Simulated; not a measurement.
# MgTi7N8: band edges up the ladder, part 3 of 3

Aim: the band edges of MgTi7N8 at several levels of theory, all at one geometry, and what each level costs.

DFT PBEsol, scalar-relativistic, plane waves, PAW. The steps go on from the part before. Steps at another level of theory say so in their titles or inputs.

**6. The run at HSE06**

input.yaml

```yaml
crystal:
  lattice:
    - [-4.2097805532, -4.2097805532, 0.0]
    - [0.0, -4.2097805532, 4.2097805532]
    - [-4.2097805532, 0.0, 4.2097805532]
  atoms:
    - { symbol: Mg, position: [0.5, 0.0, 0.0] }
    - { symbol: Ti, position: [0.0, 0.0, 0.0] }
    - { symbol: Ti, position: [0.5, 0.5, 0.0] }
    - { symbol: Ti, position: [0.0, 0.5, 0.0] }
    - { symbol: Ti, position: [0.5, 0.0, 0.5] }
    - { symbol: Ti, position: [0.0, 0.0, 0.5] }
    - { symbol: Ti, position: [0.5, 0.5, 0.5] }
    - { symbol: Ti, position: [0.0, 0.5, 0.5] }
    - { symbol: "N", position: [0.75, 0.25, 0.25] }
    - { symbol: "N", position: [0.2480259239, 0.2519740761, 0.2519740761] }
    - { symbol: "N", position: [0.7519740761, 0.7480259239, 0.2519740761] }
    - { symbol: "N", position: [0.2480259239, 0.7480259239, 0.2519740761] }
    - { symbol: "N", position: [0.7519740761, 0.2519740761, 0.7480259239] }
    - { symbol: "N", position: [0.2480259239, 0.2519740761, 0.7480259239] }
    - { symbol: "N", position: [0.7519740761, 0.7480259239, 0.7480259239] }
    - { symbol: "N", position: [0.25, 0.75, 0.75] }
basis:
  ecutwfc: 420
kpoints:
  mp_grid: { grid: [4, 4, 4] }
  band_path:
    path: [[0.0, 0.0, 0.0], [0.0, -0.5, -0.5], [0.0, 0.25, 0.25]]
    npoints: 1
hamiltonian:
  xc: hse06
scf:
  occupations: { method: gaussian, width: 0.1 }
  n_extra_bands: 11
output:
  eigenvalues: true
  write_density: true
  write_potential: true
  elf: true
  volumetric_format: npy
```

On the command line:

```bash
> dft run input.yaml --threads 4 --pin off --max-ram 10240MiB --backend cpu --events-out ev --progress --plain --runs-dir out
```

Standard output (excerpt; [...] marks lines left out):

```text
Warning: RAYON_NUM_THREADS=4 ignored (pool sized by the plan → 4); use --threads N
scf.n_extra_bands = 11 over 67 filled bands (N_el = 134.0): the run solves 78 bands
[...]
Pseudopotentials: kind: paw
Pseudopotential: Mg, paw, valence charge 10, recommended cutoff 420 eV (normal), Mg.paw
Pseudopotential: Ti, paw, valence charge 12, recommended cutoff 420 eV (normal), Ti.paw
Pseudopotential: N, paw, valence charge 5, recommended cutoff 420 eV (normal), N.paw
[...]
Stability not checked: this state was not tested for a lower state beside it, because the functional holds exact exchange (a hybrid, or Hartree-Fock), whose exchange loop this test does not read (fock_operator; see scf.lower_state_search)
Free energy (F): -22515.562295 eV
Frozen-core exchange: fock
[...]
E sigma→0 (E₀):  -22515.549811 eV
Entropy (-TS):   -0.024967 eV (-1.560 meV/atom)
Fermi energy:    17.116528 eV
[...]
--- Band table (eV; the first three rows and the last of 8) ---
[...]
```

Run time: 4.7 min. Hardware: 4 threads of Intel Xeon at 2.50GHz (Skylake/Cascade Lake), shared host; peak memory 2.9 GiB.

Levels at named points, in eV from the top of the last band filled by count:

| point | band 65 | band 66 | band 67 | band 68 | band 69 | band 70 |
| --- | --- | --- | --- | --- | --- | --- |
| Γ | -3.92 | -3.92 | -3.92 | -1.36 | -1.36 | -1.36 |
| top* | -3.67 | -2.57 | 0.00 | 0.02 | 0.02 | 0.05 |
| bottom* | -4.19 | -2.37 | -2.37 | -1.86 | -0.25 | -0.25 |

* Points where the relaxation's level has its edges, typed into the path; another level's edges can lie beside them.

**7. The run at r2SCAN**

Edit input.yaml of step 6 so:

```diff
@@ -23,5 +23,5 @@
 basis:
-  ecutwfc: 420
+  ecutwfc: 500
 kpoints:
-  mp_grid: { grid: [4, 4, 4] }
+  mp_grid: { grid: [8, 8, 8] }
   band_path:
@@ -30,3 +30,3 @@
 hamiltonian:
-  xc: hse06
+  xc: r2scan
 scf:
@@ -35,6 +35,4 @@
 output:
+  forces: true
+  stress: true
   eigenvalues: true
-  write_density: true
-  write_potential: true
-  elf: true
-  volumetric_format: npy
```

On the command line:

```bash
> dft run input.yaml --threads 4 --pin off --max-ram 10240MiB --backend cpu --events-out ev --progress --plain --runs-dir out
```

Standard output:

```text
[... 42 lines left out ...]
SCF 1 converged in 9 iterations: F = -22565.278554 eV  dr2 = 9.39e-8
NSCF: frozen V_eff on 3 k-points
SCF converged after 9 iterations
Free energy (F): -22565.278554 eV
Harris-Foulkes:  -22565.278554 eV  (|F-HF|=2.99e-8)
Internal energy: -22565.244800 eV  (E = F + TS)
E sigma→0 (E₀):  -22565.261677 eV
Entropy (-TS):   -0.033754 eV (-2.110 meV/atom)
Fermi energy:    16.858437 eV
--- Per-component energies (eV) ---
  E_band       = -1021.612119
  E_kinetic    = 3072.595559
  E_local      = -6916.542016  (includes V_loc(G=0)·N_el)
  E_nonlocal   = 489.573065
  E_hartree    = 2676.810993
  E_xc         = -1178.087616
  E_vxc        = -1676.612917  (∫ρ·V_xc dr)
  E_paw        = -8717.731894  (= ΣΔE_a)
  E_vpaw       = -1449.548056  (= ΣTr[D̂ρ^β])
  E_aug_tail   = 0.000802  (compensation charges beyond the density's cutoff)
  E_vtau       = 105.299755  (kinetic-family band-sum trace: ∫τ·v_τ [+ j·A + Jᵃ·Aᵃ] dr)
  E_ewald      = -11989.826769
  E_core_change = -2.036925  (= ΣΔE_core)
  E_smearing   = -0.033754  (= −TS)
  E_closure    = 0.000000  (closes the sum)
  Σ components = -22565.278554   (vs F -22565.278554, Δ=0.00e0)
--- Forces (eV/Å), atoms counted from 1 ---
  atom   1  Mg    -0.00000000    -0.00000000     0.00000000
  atom   2  Ti    -0.00000000     0.00000000     0.00000000
  atom   3  Ti    -0.00000000     0.00000000     0.00000000
  atom   4  Ti    -0.00000000     0.00000000    -0.00000000
  atom   5  Ti    -0.00000000     0.00000000    -0.00000000
  atom   6  Ti    -0.00000000     0.00000000    -0.00000000
  atom   7  Ti    -0.00000000     0.00000000    -0.00000000
  atom   8  Ti    -0.00000000     0.00000000     0.00000000
  atom   9  N     -0.00000000    -0.00000000    -0.00000000
  atom  10  N     -0.00000000     0.00000000    -0.06739290
  atom  11  N      0.06739290     0.00000000    -0.00000000
  atom  12  N      0.00000000    -0.06739290     0.00000000
  atom  13  N     -0.00000000     0.06739290    -0.00000000
  atom  14  N     -0.06739290    -0.00000000     0.00000000
  atom  15  N      0.00000000     0.00000000     0.06739290
  atom  16  N      0.00000000     0.00000000     0.00000000
  max |Σ_I F_I| component: 2.95e-17 eV/Å
--- Stress (GPa, compression-positive) ---
        5.322727       0.000000       0.000000
       -0.000000       5.322727       0.000000
       -0.000000      -0.000000       5.322727
  P = ⅓ Tr σ = 5.3227 GPa (53.227 kbar)
--- Band table (eV; the first three rows and the last of 29) ---
  k-point 0: bands = ["-61.4170", "-43.4809", "-43.3999", "-43.3999", "-43.3999", "-43.3656", "-43.3656", "-43.2670", "-26.5444", "-26.5444", "-26.5444", "-19.1143", "-19.0483", "-19.0483", "-19.0483", "-18.8646", "-18.8646", "-18.8646", "-18.6334", "-18.6334", "-18.6334", "-18.5141", "-18.5141", "-18.5141", "-18.4609", "-18.4609", "-18.4577", "-18.4577", "-18.4577", "-18.3832", "-18.3832", "-18.3832", "-1.3782", "-0.0673", "0.3149", "0.3149", "1.0301", "1.2233", "1.2233", "1.2233", "8.1883", "8.5228", "8.5228", "8.5228", "10.6003", "10.6003", "10.6003", "11.0447", "11.0447", "11.0447", "11.0846", "11.0846", "11.0846", "12.0604", "12.0604", "13.2512", "13.2512", "13.2512", "13.5743", "13.5743", "13.5743", "14.1713", "14.1713", "14.1713", "14.7524", "14.7524", "14.7524", "16.6853", "16.6853", "16.6853", "17.8256", "17.8256", "18.6162", "18.6666", "18.6666", "18.6666", "18.6672", "18.6672"]
  k-point 1: bands = ["-61.4170", "-43.4776", "-43.4026", "-43.3986", "-43.3986", "-43.3669", "-43.3669", "-43.2675", "-26.5444", "-26.5444", "-26.5443", "-19.0982", "-19.0362", "-19.0362", "-19.0302", "-18.8667", "-18.8522", "-18.8522", "-18.6401", "-18.6401", "-18.6277", "-18.5272", "-18.5148", "-18.5148", "-18.4743", "-18.4743", "-18.4636", "-18.4605", "-18.4605", "-18.4060", "-18.3858", "-18.3858", "-1.2995", "-0.0271", "0.3432", "0.3432", "0.9536", "1.1216", "1.1887", "1.1887", "8.3184", "8.6353", "8.6353", "8.7079", "10.5638", "10.5681", "10.5681", "11.0474", "11.0987", "11.0987", "11.1288", "11.1288", "11.1531", "12.0337", "12.0337", "12.8039", "13.0020", "13.0020", "13.3159", "13.3159", "13.4258", "14.2940", "14.4806", "14.4806", "14.6189", "14.6189", "14.6486", "16.7888", "16.7888", "16.8767", "18.1298", "18.1298", "18.5232", "18.5232", "18.6430", "18.6430", "18.6897", "18.8075"]
  k-point 2: bands = ["-61.4170", "-43.4684", "-43.4107", "-43.3949", "-43.3949", "-43.3706", "-43.3706", "-43.2688", "-26.5443", "-26.5443", "-26.5441", "-19.0567", "-19.0036", "-19.0036", "-18.9785", "-18.8711", "-18.8187", "-18.8187", "-18.6596", "-18.6596", "-18.6118", "-18.5666", "-18.5159", "-18.5159", "-18.5133", "-18.5133", "-18.4799", "-18.4648", "-18.4648", "-18.4648", "-18.3921", "-18.3921", "-1.0707", "0.0885", "0.4224", "0.4224", "0.6706", "0.9250", "1.0946", "1.0946", "8.6597", "8.9542", "8.9542", "9.2516", "10.4413", "10.4780", "10.4780", "11.0591", "11.1602", "11.1602", "11.3328", "11.3328", "11.3543", "11.9428", "11.9428", "12.1172", "12.4448", "12.4448", "13.0494", "13.0498", "13.0498", "13.3854", "13.9876", "13.9876", "15.2817", "15.2817", "15.3355", "17.0103", "17.0103", "17.1942", "18.0933", "18.0933", "18.3732", "18.5033", "18.5033", "18.7564", "18.8814", "18.8969"]
  k-point 28: bands = ["-61.4170", "-43.4256", "-43.4256", "-43.4055", "-43.4005", "-43.3754", "-43.3754", "-43.2715", "-26.5440", "-26.5439", "-26.5439", "-18.8697", "-18.8697", "-18.8658", "-18.8609", "-18.7801", "-18.7735", "-18.7712", "-18.7712", "-18.7473", "-18.6776", "-18.6417", "-18.6417", "-18.5734", "-18.5415", "-18.5378", "-18.5130", "-18.5130", "-18.5112", "-18.4610", "-18.4610", "-18.4259", "0.0128", "0.0128", "0.1787", "0.1923", "0.6248", "0.6248", "0.8501", "0.9780", "9.8107", "9.9199", "10.0638", "10.0772", "10.0772", "10.3358", "10.3358", "10.5208", "11.0819", "11.0819", "11.1135", "11.3961", "11.5049", "11.5049", "11.6559", "11.9668", "12.1223", "12.1223", "12.2554", "12.3699", "12.6614", "12.6614", "12.7611", "13.2628", "16.3366", "16.4056", "16.8940", "16.8940", "17.9941", "17.9941", "18.0031", "18.1984", "18.2051", "18.2771", "18.3443", "18.3443", "18.7875", "18.7875"]
```

It took 31 s on 4 threads of Intel Xeon at 2.50GHz (Skylake/Cascade Lake), shared host; peak memory 1.2 GiB.

Levels at named points, in eV from the top of the last band filled by count:

```csv
point,band 65,band 66,band 67,band 68,band 69,band 70
Γ,-3.12,-3.12,-3.12,-1.19,-1.19,-1.19
top*,-3.00,-2.12,0.00,0.05,0.08,0.08
bottom*,-3.44,-1.86,-1.86,-1.57,-0.21,-0.21
```

* Points where the relaxation's level has its edges, typed into the path; another level's edges can lie beside them.

**8. All levels side by side**

| level | k mesh | gap (eV) | least direct gap (eV) | top at | bottom at | CPU time (s) |
| --- | --- | --- | --- | --- | --- | --- |
| PBEsol | 8×8×8 | 0.00 | 0.00 | (0.00, -0.50, -0.50) | (0.00, 0.25, 0.25) | 54 |
| PBEsol on the hybrid's mesh | 4×4×4 | 0.00 | 0.00 | (0.00, -0.50, -0.50) | (0.00, 0.25, 0.25) | 20 |
| HSE06 | 4×4×4 | 0.00 | 0.00 | (0.00, -0.50, -0.50) | (0.00, 0.25, 0.25) | 810 |
| r2SCAN | 8×8×8 | 0.00 | 0.00 | (0.00, -0.50, -0.50) | (0.00, 0.25, 0.25) | 100 |

Gaps are by band count over the mesh and the named points; a gap of 0 means that the bands overlap or touch.

**9. What came out**

The summary covers parts 1 to 3. Changes of volume or cell count from the first structure of part 1.

```
                                                               quantity                                                                      value
                                            relaxed cell (conventional)  a = 8.420 Å, b = 8.420 Å, c = 8.420 Å, α = 90.00°, β = 90.00°, γ = 90.00°
                                                   space group (0.01 Å)                                                            Fm-3m (No. 225)
                                                                 volume                                                               9.33 Å³/atom
formation energy (elements from runs with the same settings, not shown)                                                              -1.82 eV/atom
                                                            gap, PBEsol                                                                    0.00 eV
                                                             gap, HSE06                                                                    0.00 eV
                                                            gap, r2SCAN                                                                    0.00 eV
```

In words: The volume hardly moved (+0.0 %). No level opens a gap. HSE06 took about 15 times the CPU time of PBEsol, on unlike meshes where the table says so.
